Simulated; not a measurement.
# MoPt3: one candidate structure

Aim: relax MoPt3 from this start, A15 type (Pm-3n, No. 223), and see where it ends.

Method: DFT PBE, scalar-relativistic, plane waves, PAW.

**1. The structure to begin with**

The structure is cubic, space group Pm-3n (No. 223). The conventional cell has a = 5.030 Å, b = 5.030 Å, c = 5.030 Å, α = 90.00°, β = 90.00°, γ = 90.00°. Around Mo (site symmetry m-3) lie 12 Pt at 2.81 Å. Pt (site symmetry -4m2) has 2 Pt at 2.51 Å and 4 Mo at 2.81 Å as nearest neighbours.

Coordinates:

```
CELL_PARAMETERS angstrom
5.02995 0.00000 0.00000
0.00000 5.02995 0.00000
0.00000 0.00000 5.02995
ATOMIC_POSITIONS crystal
Mo 0.00000 0.00000 0.00000
Mo 0.50000 0.50000 0.50000
Pt 0.00000 0.50000 0.25000
Pt 0.00000 0.50000 0.75000
Pt 0.25000 0.00000 0.50000
Pt 0.75000 0.00000 0.50000
Pt 0.50000 0.75000 0.00000
Pt 0.50000 0.25000 0.00000
```

**2. Quick check of gap, pressure and forces**

input.yaml reads:

```yaml
crystal:
  lattice:
    - [5.0299472412, 0.0, 0.0]
    - [0.0, 5.0299472412, 0.0]
    - [0.0, 0.0, 5.0299472412]
  atoms:
    - { symbol: Mo, position: [0.0, 0.0, 0.0] }
    - { symbol: Mo, position: [0.5, 0.5, 0.5] }
    - { symbol: Pt, position: [0.0, 0.5, 0.25] }
    - { symbol: Pt, position: [0.0, 0.5, 0.75] }
    - { symbol: Pt, position: [0.25, 0.0, 0.5] }
    - { symbol: Pt, position: [0.75, 0.0, 0.5] }
    - { symbol: Pt, position: [0.5, 0.75, 0.0] }
    - { symbol: Pt, position: [0.5, 0.25, 0.0] }
basis:
  ecutwfc: 420
kpoints:
  mp_grid: { grid: [4, 4, 4] }
hamiltonian:
  xc: pbe
scf:
  occupations: { method: gaussian, width: 0.1 }
  lower_state_search: "off"
output:
  forces: true
  stress: true
  eigenvalues: true
```

The run is started by

```
dft run input.yaml --threads 1 --pin off --max-ram 2560MiB --backend cpu --events-out ev --progress --plain --runs-dir out
```

Log, shortened:

```text
Warning: RAYON_NUM_THREADS=1 ignored (pool sized by the plan → 1); use --threads N
[...]
Pseudopotentials: kind: paw
Pseudopotential: Mo, paw, valence charge 14, recommended cutoff 420 eV (normal), Mo.paw
Pseudopotential: Pt, paw, valence charge 18, recommended cutoff 420 eV (normal), Pt.paw
Functional definition: PBE
[...]
Crystal: 8 atoms, lattice volume = 127.260 Å³
Basis set: ecut = 420 eV, 2517 PW (Γ), exchange–correlation on 72×72×72 points (8 copies of the dense FFT grid, shifted against one another)
Bands: 82, of which v1, the nominal top of the filled ones, is band 68 counted from 1 (67 counted from 0)
Symmetry: 48 space group operations
Space group: Pm-3n (ITA 223), of the structure as read, at distance tolerance 5.0e-5 Å
[...]
Entropy (-TS):   -0.015607 eV (-1.951 meV/atom)
Fermi energy:    21.884104 eV
[...]
--- Forces (eV/Å), atoms counted from 1 ---
  atom   1  Mo     0.00000000    -0.00000000     0.00000000
  atom   2  Mo     0.00000000    -0.00000000     0.00000000
  atom   3  Pt     0.00000000     0.00000000    -0.00000000
  atom   4  Pt     0.00000000     0.00000000    -0.00000000
  atom   5  Pt    -0.00000000    -0.00000000     0.00000000
  atom   6  Pt     0.00000000     0.00000000     0.00000000
  atom   7  Pt     0.00000000    -0.00000000     0.00000000
  atom   8  Pt    -0.00000000    -0.00000000     0.00000000
[...]
--- Stress (GPa, compression-positive) ---
        1.034165      -0.000000      -0.000000
       -0.000000       1.034165      -0.000000
        0.000000       0.000000       1.034165
  P = ⅓ Tr σ = 1.0342 GPa (10.342 kbar)
--- Band table (eV; the first three rows and the last of 10) ---
[...]
```

It took 5 s on 1 thread of Arm Neoverse V2, shared host; peak memory 0.41 GiB.

The probe gives pressure 1.0 GPa, largest force 0.00 eV/Å, gap on this mesh none (metal). By this gap the next run takes a mesh of 8×8×8.

(Continued in part 2 of 3.)
